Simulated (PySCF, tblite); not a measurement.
# CH₇BN₂O₄, a complex of two parts: infrared bands, NMR shifts, interaction energy, core binding energies and electronic excitations

Aim: the infrared bands, NMR shifts, interaction energy, core binding energies and electronic excitations of `OB(O)O` with `NC(N)=O`.

Computed with tblite 0.8.0 and PySCF 2.14.0; each step states its level. No surroundings beyond the atoms listed, unless a continuum is named. Atoms count from 0, parts from 1.

## Step 1: The system as given

15 atoms, charge 0, multiplicity 1; geometry: rigid parts in contact. Parts: 1 = atoms 0–6, `OB(O)O`, charge 0; 2 = atoms 7–14, `NC(N)=O`, charge 0.

## Step 2: Search for minima with GFN2-xTB

The job: settings as JSON, then the geometry in Å.

```
{"job": {"kind": "dock", "xc": "GFN2-xTB", "basis": "xTB"}, "charge": 0, "multiplicity": 1, "parts": [{"atoms": "0-6", "charge": 0, "multiplicity": 1}, {"atoms": "7-14", "charge": 0, "multiplicity": 1}]}
O     -1.126462    -0.063702     0.315464
B      0.149903     0.051429    -0.175021
O      0.308938     0.458491    -1.452044
O      1.269434    -0.218239     0.543396
H     -1.225525    -0.351927     1.221084
H     -0.519432     0.630729    -1.898624
H      1.143144    -0.506780     1.445744
N     -1.729274     2.816897    -1.957623
C     -3.094077     2.842025    -1.816953
N     -3.748987     3.488104    -2.834691
O     -3.668334     2.339941    -0.879661
H     -1.241159     2.182547    -1.347964
H     -1.316256     2.975255    -2.860203
H     -4.716623     3.703454    -2.662497
H     -3.247792     4.125354    -3.428874
```

Level: GFN2-xTB search for minima from random contacts, gas phase.

Launch:

```sh
$ OMP_NUM_THREADS=1 python cluster_run.py task.json out
```

This one command runs all jobs of the session in turn.

Output:

```text
step      E/eV     max force
  0    -794.08559    0.337
  1    -794.08888    0.231
  2    -794.09182    0.227
  3    -794.09800    0.437
  4    -794.10543    0.471
  5    -794.11182    0.282
  6    -794.11511    0.128
  7    -794.11645    0.133
  8    -794.11796    0.142
  9    -794.11929    0.123
 10    -794.12046    0.127
 11    -794.12156    0.162
 12    -794.12288    0.184
 13    -794.12462    0.150
 14    -794.12642    0.118
 15    -794.12791    0.083
 16    -794.12938    0.137
 17    -794.13122    0.200
 18    -794.13329    0.195
 19    -794.13521    0.133
 20    -794.13664    0.113
 21    -794.13765    0.089
 22    -794.13855    0.110
 23    -794.13949    0.086
 24    -794.14048    0.115
 25    -794.14149    0.107
 26    -794.14236    0.073
 27    -794.14298    0.055
 28    -794.14343    0.051
 29    -794.14385    0.059
 30    -794.14428    0.056
 31    -794.14471    0.058
 32    -794.14511    0.047
 33    -794.14547    0.050
 34    -794.14577    0.050
 35    -794.14611    0.058
 36    -794.14656    0.061
 37    -794.14715    0.070
 38    -794.14772    0.056
 39    -794.14814    0.040
 40    -794.14837    0.045
 41    -794.14853    0.034
 42    -794.14882    0.042
 43    -794.14939    0.069
 44    -794.15035    0.090
 45    -794.15174    0.116
 46    -794.15332    0.099
 47    -794.15458    0.127
 48    -794.15603    0.109
 49    -794.15751    0.095
 50    -794.16087    0.146
 51    -794.16302    0.182
 52    -794.16752    0.247
 53    -794.17084    0.177
 54    -794.17280    0.157
 55    -794.16984    0.434
 56    -794.17502    0.063
 57    -794.17567    0.063
 58    -794.17778    0.189
 59    -794.17944    0.175
 60    -794.18436    0.185
 61    -794.18675    0.189
 62    -794.18970    0.177
 63    -794.19073    0.169
 64    -794.19331    0.306
 65    -794.19556    0.149
 66    -794.19735    0.076
 67    -794.20039    0.125
 68    -794.20256    0.152
 69    -794.20460    0.108
 70    -794.20622    0.126
 71    -794.20875    0.145
 72    -794.21342    0.245
 73    -794.22032    0.277
 74    -794.22419    0.425
 75    -794.23546    0.310
 76    -794.24359    0.261
 77    -794.24743    0.298
 78    -794.25191    0.326
 79    -794.25561    0.144
 80    -794.25910    0.121
 81    -794.26107    0.149
 82    -794.26270    0.142
 83    -794.26444    0.126
 84    -794.26732    0.118
 85    -794.26876    0.155
 86    -794.27001    0.131
 87    -794.27091    0.114
 88    -794.27165    0.072
 89    -794.27233    0.059
 90    -794.27342    0.081
 91    -794.27445    0.109
 92    -794.27563    0.111
 93    -794.27719    0.106
 94    -794.27930    0.129
 95    -794.28239    0.175
 96    -794.28489    0.143
 97    -794.28859    0.206
 98    -794.29163    0.191
 99    -794.29573    0.159
100    -794.29784    0.124
101    -794.30088    0.139
102    -794.30371    0.159
103    -794.30779    0.157
104    -794.31088    0.147
105    -794.31356    0.181
106    -794.31563    0.101
107    -794.31727    0.105
108    -794.31823    0.057
109    -794.31854    0.044
110    -794.31879    0.041
111    -794.31911    0.051
112    -794.31966    0.065
113    -794.32027    0.075
114    -794.32071    0.054
115    -794.32094    0.034
116    -794.32109    0.028
117    -794.32127    0.037
118    -794.32150    0.050
119    -794.32182    0.054
120    -794.32214    0.040
121    -794.32240    0.036
122    -794.32260    0.034
123    -794.32280    0.037
124    -794.32303    0.043
125    -794.32326    0.038
126    -794.32348    0.040
127    -794.32373    0.047
128    -794.32413    0.051
129    -794.32486    0.087
130    -794.32607    0.129
131    -794.32773    0.158
132    -794.32950    0.134
133    -794.33108    0.114
134    -794.33159    0.368
135    -794.33403    0.097
136    -794.33645    0.095
137    -794.34305    0.199
138    -794.34561    0.457
139    -794.34815    0.639
140    -794.35590    0.386
141    -794.35826    0.602
142    -794.36647    0.303
143    -794.37235    0.173
144    -794.38048    0.318
145    -794.38666    0.294
146    -794.38952    0.572
147    -794.39675    0.478
148    -794.39301    0.448
149    -794.40336    0.420
150    -794.40419    0.369
151    -794.41193    0.263
152    -794.41535    0.261
153    -794.41964    0.251
154    -794.42396    0.414
155    -794.42600    0.453
156    -794.43285    0.345
157    -794.43849    0.295
158    -794.44377    0.293
159    -794.45495    0.257
160    -794.46881    0.345
161    -794.47506    0.467
162    -794.48451    0.570
163    -794.49039    0.692
164    -794.50484    0.388
165    -794.51779    0.631
166    -794.52737    0.392
167    -794.53828    0.405
168    -794.54579    0.397
169    -794.55541    0.359
170    -794.56579    0.258
171    -794.57062    0.210
172    -794.57409    0.192
173    -794.57855    0.258
174    -794.58201    0.171
175    -794.58622    0.231
176    -794.58873    0.190
177    -794.59225    0.164
178    -794.59633    0.180
179    -794.59822    0.141
180    -794.59903    0.181
181    -794.60121    0.156
182    -794.60282    0.096
183    -794.60433    0.126
184    -794.60562    0.086
185    -794.60647    0.080
186    -794.60757    0.073
187    -794.60824    0.071
188    -794.60902    0.082
189    -794.60987    0.087
190    -794.61093    0.084
191    -794.61198    0.083
192    -794.61311    0.100
193    -794.61432    0.085
194    -794.61575    0.092
195    -794.61684    0.073
196    -794.61744    0.051
197    -794.61786    0.066
198    -794.61808    0.113
199    -794.61853    0.096
200    -794.61890    0.062
201    -794.61890    0.062
202    -794.62362    0.082
203    -794.62498    0.071
204    -794.62550    0.035
205    -794.62576    0.035
206    -794.62579    0.025
207    -794.62584    0.015
208    -794.62584    0.016
209    -794.62585    0.001

distinct minima (kcal/mol above the one taken): 0.00 1.59 4.86 7.12
by PBE0-D3(BJ)/def2-SVP single points: 0.00 3.73 10.52 11.71
binding energy -13.498 kcal/mol
```

Along the way:

| step | energy from step 0 (eV) | largest force (eV/Å) |
| --- | --- | --- |
| 0 | 0.0000 | 0.3370 |
| 8 | -0.0324 | 0.1423 |
| 16 | -0.0438 | 0.1370 |
| 24 | -0.0549 | 0.1148 |
| 32 | -0.0595 | 0.0466 |
| 40 | -0.0628 | 0.0448 |
| 48 | -0.0704 | 0.1090 |
| 56 | -0.0894 | 0.0627 |
| 64 | -0.1077 | 0.3061 |
| 72 | -0.1278 | 0.2455 |
| 80 | -0.1735 | 0.1212 |
| 88 | -0.1861 | 0.0723 |
| 96 | -0.1993 | 0.1437 |
| 104 | -0.2253 | 0.1468 |
| 112 | -0.2341 | 0.0654 |
| 120 | -0.2365 | 0.0398 |
| 128 | -0.2385 | 0.0509 |
| 136 | -0.2509 | 0.0955 |
| 144 | -0.2949 | 0.3180 |
| 152 | -0.3298 | 0.2603 |
| 160 | -0.3832 | 0.3444 |
| 168 | -0.4602 | 0.3973 |
| 176 | -0.5031 | 0.1899 |
| 184 | -0.5200 | 0.0858 |
| 192 | -0.5275 | 0.1005 |
| 200 | -0.5333 | 0.0618 |
| 208 | -0.5403 | 0.0162 |
| 209 | -0.5403 | 0.0014 |

Distances of close pairs at the start and the end, largest changes first:

| bond | before (Å) | after (Å) | change (Å) |
| --- | --- | --- | --- |
| N7–C8 | 1.372 | 1.355 | -0.018 |
| C8–O10 | 1.208 | 1.224 | +0.015 |
| O3–H6 | 0.956 | 0.970 | +0.014 |
| C8–N9 | 1.372 | 1.362 | -0.010 |
| B1–O2 | 1.350 | 1.357 | +0.007 |
| O0–H4 | 0.956 | 0.962 | +0.006 |
| N7–H11 | 1.006 | 1.012 | +0.006 |
| O0–B1 | 1.372 | 1.367 | -0.005 |

Contacts between the parts in the structure taken on (a selection, picked against the atoms' radii; other short pairs can be missing):

| atoms | distance (Å) | kind (by distance and angle) | angle (°) |
| --- | --- | --- | --- |
| H6···O10 | 1.91 | hydrogen bond | 145 |
| H11···O3 | 2.09 | hydrogen bond | 139 |
| H4···O10 | 2.12 | hydrogen bond | 141 |

Minima and a leading contact of each: 0.00 kcal/mol, H6···O10 1.91 Å (hydrogen bond); 1.59 kcal/mol, H4···O10 1.75 Å (hydrogen bond); 4.86 kcal/mol, H14···O2 2.05 Å (hydrogen bond); 7.12 kcal/mol, H12···O2 2.08 Å (hydrogen bond).

## Step 3: Infrared spectrum: GFN2-xTB

The job: settings as JSON, then the geometry in Å.

```
{"job": {"kind": "ir", "xc": "GFN2-xTB", "basis": "xTB"}, "charge": 0, "multiplicity": 1, "parts": [{"atoms": "0-6", "charge": 0, "multiplicity": 1}, {"atoms": "7-14", "charge": 0, "multiplicity": 1}]}
O     -1.375743    -0.579638    -0.647970
B     -0.155395     0.014134    -0.481335
O      0.965898    -0.668711    -0.824355
O     -0.018071     1.286300    -0.016154
H     -2.115744    -0.005011    -0.430206
H      0.774411    -1.554888    -1.128746
H     -0.879137     1.662019     0.226203
N     -1.330681     3.120794    -1.895726
C     -2.533517     2.747658    -1.396762
N     -3.623412     3.197282    -2.078308
O     -2.644031     2.049189    -0.398004
H     -0.512918     2.669214    -1.507358
H     -1.253884     3.541327    -2.804101
H     -4.518717     3.070117    -1.639283
H     -3.541572     3.923873    -2.766553
```

Method: GFN2-xTB harmonic vibrations, gas phase.

Output:

```text
mode    cm-1     km/mol
  1      36.9      5.17
  2      55.4      1.14
  3      68.6      8.58
  4      92.2     14.77
  5     146.3      9.66
  6     174.2     22.16
  7     320.3     90.14
  8     381.4    292.09
  9     393.2     29.87
 10     442.7     12.66
 11     462.9     29.77
 12     476.6     28.19
 13     507.8     57.59
 14     544.3     12.71
 15     573.0     54.07
 16     592.1    116.82
 17     626.9     89.38
 18     680.8     68.39
 19     740.9    636.73
 20     843.8      0.76
 21     959.8    189.31
 22     970.8      4.93
 23    1003.7     23.82
 24    1010.2    188.93
 25    1074.1     88.04
 26    1090.6      3.59
 27    1270.4    604.68
 28    1334.5    541.89
 29    1358.0    160.11
 30    1450.8      6.21
 31    1491.3    428.40
 32    1720.8    679.57
 33    3372.0    100.16
 34    3405.4    310.38
 35    3490.1     16.06
 36    3533.6     14.65
 37    3548.5    126.31
 38    3556.6     10.86
 39    3651.4     20.88
```

The strongest bands and the atoms that carry them:

| cm⁻¹ | km/mol | atoms |
| --- | --- | --- |
| 741 | 636.7 | H6 68 %, H4 13 % |
| 1270 | 604.7 | B1 63 %, O3 11 % |
| 1334 | 541.9 | B1 56 % |
| 1491 | 428.4 | C8 27 %, N9 15 %, H14 15 %, N7 14 % |
| 1721 | 679.6 | C8 64 %, O10 27 % |
| 3405 | 310.4 | H11 74 %, H6 15 % |

Strongest bands of the parts alone (cm⁻¹, km/mol): part 1: 591 (428), 1256 (684), 1344 (416); part 2: 1316 (279), 1479 (286), 1776 (629).

On forming the cluster at 298.15 K and 1 atm (harmonic, kcal/mol): zero-point energy +1.28, all enthalpy terms beyond the electronic energy +1.50, −TΔS +10.61.

## Step 4: Shielding tensors: PBE0/pcSseg-1

Settings changed since step 3:

```diff
@@ -1,2 +1,2 @@
-{"job": {"kind": "ir", "xc": "GFN2-xTB", "basis": "xTB"}, "charge": 0, "multiplicity": 1, "parts": [{"atoms": "0-6", "charge": 0, "multiplicity": 1}, {"atoms": "7-14", "charge": 0, "multiplicity": 1}]}
+{"job": {"kind": "nmr", "xc": "PBE0", "basis": "pcSseg-1"}, "charge": 0, "multiplicity": 1, "parts": [{"atoms": "0-6", "charge": 0, "multiplicity": 1}, {"atoms": "7-14", "charge": 0, "multiplicity": 1}]}
 O     -1.375743    -0.579638    -0.647970
```

Level: GIAO PBE0/pcSseg-1 NMR shielding, non-relativistic, gas phase.

Output:

```text
coarse grid: 12984 points
cycle   1  E = -476.8551015998  dE =  1.383e+00  |g| = 1.268e+00  |ddm| = 3.282e+00
cycle   2  E = -476.4955509125  dE =  3.596e-01  |g| = 1.899e+00  |ddm| = 1.972e+00
cycle   3  E = -477.1216460529  dE = -6.261e-01  |g| = 3.274e-01  |ddm| = 1.396e+00
cycle   4  E = -477.1411383871  dE = -1.949e-02  |g| = 6.217e-02  |ddm| = 2.361e-01
cycle   5  E = -477.1417406157  dE = -6.022e-04  |g| = 1.703e-02  |ddm| = 4.069e-02
cycle   6  E = -477.1417960301  dE = -5.541e-05  |g| = 3.981e-03  |ddm| = 1.318e-02
cycle   7  E = -477.1417987456  dE = -2.716e-06  |g| = 1.314e-03  |ddm| = 3.117e-03
final grid: 126840 points
cycle   8  E = -477.2191847964  dE = -3.609e-05  |g| = 1.322e-02  |ddm| = 2.036e-02
cycle   9  E = -477.2191278890  dE =  5.691e-05  |g| = 2.205e-02  |ddm| = 2.055e-02
cycle  10  E = -477.2192152205  dE = -8.733e-05  |g| = 2.314e-03  |ddm| = 1.411e-02
cycle  11  E = -477.2192161450  dE = -9.245e-07  |g| = 2.244e-04  |ddm| = 1.480e-03
cycle  12  E = -477.2192161516  dE = -6.587e-09  |g| = 1.252e-04  |ddm| = 2.037e-04
cycle  13  E = -477.2192161544  dE = -2.811e-09  |g| = 3.078e-05  |ddm| = 8.670e-05
cycle  14  E = -477.2192161545  dE = -1.515e-10  |g| = 1.072e-05  |ddm| = 2.153e-05
converged SCF energy = -477.2192161545

GIAO shielding tensors (ppm)
atom      isotropic    diamagn.    paramagn.     s11        s22        s33       span
  0 O      245.109     392.919    -147.810    181.827    269.589    283.911    102.084
  1 B       81.247     198.947    -117.700     74.290     80.733     88.718     14.428
  2 O      257.266     388.857    -131.592    189.418    282.850    299.529    110.110
  3 O      236.323     391.599    -155.277    181.234    251.749    275.985     94.751
  4 H       27.246      35.085      -7.840     18.330     24.501     38.905     20.575
  5 H       28.733      32.704      -3.971     21.964     25.048     39.187     17.223
  6 H       25.683      35.428      -9.745     18.460     20.199     38.389     19.929
  7 N      175.214     325.000    -149.786    111.487    170.578    243.578    132.091
  8 C       23.857     246.443    -222.586    -51.490     28.508     94.554    146.045
  9 N      177.591     315.992    -138.401    117.188    156.952    258.633    141.445
 10 O       66.351     411.560    -345.208    -66.325    -46.738    312.117    378.442
 11 H       25.775      35.685      -9.911     17.163     24.088     36.073     18.909
 12 H       27.937      30.943      -3.005     22.530     26.440     34.842     12.311
 13 H       27.904      27.056       0.848     22.737     24.643     36.333     13.595
 14 H       27.979      25.724       2.255     22.401     26.192     35.343     12.941

== part 1 alone, relaxed ==
coarse grid: 6208 points
cycle   1  E = -251.9614244870  dE =  6.360e-01  |g| = 1.013e+00  |ddm| = 2.187e+00
cycle   2  E = -251.8439156465  dE =  1.175e-01  |g| = 1.319e+00  |ddm| = 1.170e+00
cycle   3  E = -252.1396624263  dE = -2.957e-01  |g| = 4.876e-02  |ddm| = 6.732e-01
cycle   4  E = -252.1399657683  dE = -3.033e-04  |g| = 2.820e-02  |ddm| = 3.806e-02
cycle   5  E = -252.1400891279  dE = -1.234e-04  |g| = 8.212e-03  |ddm| = 1.641e-02
cycle   6  E = -252.1401004399  dE = -1.131e-05  |g| = 1.339e-03  |ddm| = 4.700e-03
cycle   7  E = -252.1401007736  dE = -3.336e-07  |g| = 2.839e-04  |ddm| = 9.857e-04
final grid: 60952 points
cycle   8  E = -252.1906697243  dE = -2.729e-05  |g| = 6.274e-03  |ddm| = 1.174e-02
cycle   9  E = -252.1906656904  dE =  4.034e-06  |g| = 8.024e-03  |ddm| = 6.254e-03
cycle  10  E = -252.1906760960  dE = -1.041e-05  |g| = 2.950e-04  |ddm| = 3.551e-03
cycle  11  E = -252.1906761110  dE = -1.502e-08  |g| = 1.456e-04  |ddm| = 3.044e-04
cycle  12  E = -252.1906761145  dE = -3.505e-09  |g| = 4.927e-05  |ddm| = 9.021e-05
cycle  13  E = -252.1906761149  dE = -4.068e-10  |g| = 8.011e-06  |ddm| = 2.860e-05
converged SCF energy = -252.1906761149

GIAO shielding tensors (ppm)
atom      isotropic    diamagn.    paramagn.     s11        s22        s33       span
  0 O      252.462     389.136    -136.674    197.489    257.148    302.749    105.259
  1 B       82.771     195.739    -112.967     75.300     84.447     88.567     13.267
  2 O      258.766     386.200    -127.434    189.440    288.378    298.480    109.039
  3 O      254.803     386.728    -131.925    195.446    271.784    297.180    101.734
  4 H       29.284      32.611      -3.327     23.057     24.753     40.041     16.984
  5 H       28.592      31.180      -2.588     21.972     24.976     38.829     16.856
  6 H       29.274      32.023      -2.750     22.985     25.218     39.618     16.633

== part 2 alone, relaxed ==
coarse grid: 6776 points
cycle   1  E = -224.8310149234  dE =  7.280e-01  |g| = 8.548e-01  |ddm| = 2.420e+00
cycle   2  E = -224.4277798066  dE =  4.032e-01  |g| = 1.672e+00  |ddm| = 2.082e+00
cycle   3  E = -224.9646771426  dE = -5.369e-01  |g| = 2.141e-01  |ddm| = 1.578e+00
cycle   4  E = -224.9732448462  dE = -8.568e-03  |g| = 6.519e-02  |ddm| = 1.626e-01
cycle   5  E = -224.9740232507  dE = -7.784e-04  |g| = 1.065e-02  |ddm| = 3.604e-02
cycle   6  E = -224.9740463034  dE = -2.305e-05  |g| = 3.270e-03  |ddm| = 8.987e-03
cycle   7  E = -224.9740485759  dE = -2.272e-06  |g| = 3.990e-04  |ddm| = 2.787e-03
final grid: 65888 points
cycle   8  E = -225.0017037586  dE = -6.769e-06  |g| = 1.144e-02  |ddm| = 1.501e-02
cycle   9  E = -225.0016451949  dE =  5.856e-05  |g| = 2.114e-02  |ddm| = 1.986e-02
cycle  10  E = -225.0017274912  dE = -8.230e-05  |g| = 1.504e-03  |ddm| = 1.414e-02
cycle  11  E = -225.0017279046  dE = -4.134e-07  |g| = 1.397e-04  |ddm| = 1.048e-03
cycle  12  E = -225.0017279083  dE = -3.753e-09  |g| = 7.383e-05  |ddm| = 1.593e-04
cycle  13  E = -225.0017279094  dE = -1.111e-09  |g| = 1.479e-05  |ddm| = 5.151e-05
cycle  14  E = -225.0017279095  dE = -4.866e-11  |g| = 2.666e-06  |ddm| = 1.238e-05
converged SCF energy = -225.0017279095

GIAO shielding tensors (ppm)
atom      isotropic    diamagn.    paramagn.     s11        s22        s33       span
  0 N      181.143     321.830    -140.687    122.475    156.892    264.062    141.588
  1 C       28.728     241.218    -212.490    -61.815     56.489     91.510    153.325
  2 N      181.104     321.843    -140.738    122.384    156.886    264.043    141.660
  3 O       15.350     399.318    -383.968   -150.998   -113.234    310.283    461.282
  4 H       28.364      30.827      -2.463     23.636     24.727     36.730     13.094
  5 H       28.238      32.621      -4.383     22.816     26.957     34.940     12.124
  6 H       28.355      30.825      -2.470     23.628     24.715     36.724     13.096
  7 H       28.229      32.620      -4.391     22.807     26.946     34.935     12.127
```

It took 28 s on 1 thread of Arm Neoverse V2, shared host; peak memory 0.94 GiB.

The references, computed at this level on geometries of the same kind, shield at (ppm): $^{1}$H TMS 31.72, $^{13}$C TMS 186.9, $^{15}$N NH3 267.7, $^{17}$O H2O 336.1, $^{11}$B BF3·OEt2 100.1. Their shielding less the atom's gives the shift. The references are single molecules in the gas phase, so shifts against H2O, NH3, PH3, H3PO4 or CFCl3 are not on the usual liquid scales and can be off by tens of ppm.

| atoms | environment | σ (ppm) | δ (ppm) |
| --- | --- | --- | --- |
| C8 | carbon bonded to 2 N, O | 23.9 | 163.1 |
| H6 | hydrogen on an oxygen bonded to B | 25.68 | 6.03 |
| H11 | hydrogen on a nitrogen bonded to C | 25.77 | 5.94 |
| H4 | hydrogen on an oxygen bonded to B | 27.25 | 4.47 |
| H13 | hydrogen on a nitrogen bonded to C | 27.90 | 3.81 |
| H12 | hydrogen on a nitrogen bonded to C | 27.94 | 3.78 |
| H14 | hydrogen on a nitrogen bonded to C | 27.98 | 3.74 |
| H5 | hydrogen on an oxygen bonded to B | 28.73 | 2.98 |
| O10 | oxygen bonded to C | 66.4 | 269.7 |
| O3 | oxygen bonded to B, H | 236.3 | 99.8 |
| O0 | oxygen bonded to B, H | 245.1 | 91.0 |
| O2 | oxygen bonded to B, H | 257.3 | 78.8 |
| B1 | boron bonded to 3 O | 81.2 | 18.8 |
| N7 | nitrogen bonded to C, 2 H | 175.2 | 92.5 |
| N9 | nitrogen bonded to C, 2 H | 177.6 | 90.1 |

The run also stored atomic charges by several schemes (e):

| atoms | Mulliken | IAO | Hirshfeld | ESP fit |
| --- | --- | --- | --- | --- |
| O0 | -0.46 | -0.60 | -0.29 | -0.80 |
| B1 | 0.56 | 0.61 | 0.27 | 0.86 |
| O2 | -0.42 | -0.57 | -0.28 | -0.71 |
| O3 | -0.47 | -0.59 | -0.27 | -0.70 |
| N7 | -0.43 | -0.52 | -0.18 | -1.00 |
| C8 | 0.60 | 0.53 | 0.21 | 1.00 |
| N9 | -0.42 | -0.53 | -0.18 | -1.01 |
| O10 | -0.55 | -0.56 | -0.27 | -0.68 |

Mayer bond orders: O0–B1 1.18, B1–O2 1.20, B1–O3 1.13, N7–C8 1.21, C8–N9 1.18, C8–O10 1.73.

What binding changes (parts relaxed alone, same level, their own basis):

| atom | σ alone (ppm) | σ in the cluster | shift on binding (ppm) |
| --- | --- | --- | --- |
| O10 | 15.35 | 66.35 | -51.00 |
| O3 | 254.80 | 236.32 | +18.48 |
| O0 | 252.46 | 245.11 | +7.35 |
| N7 | 181.14 | 175.21 | +5.93 |
| C8 | 28.73 | 23.86 | +4.87 |
| H6 | 29.27 | 25.68 | +3.59 |
| H11 | 28.36 | 25.77 | +2.59 |
| H4 | 29.28 | 27.25 | +2.04 |
| H13 | 28.36 | 27.90 | +0.45 |

(Continued in part 2 of 4.)
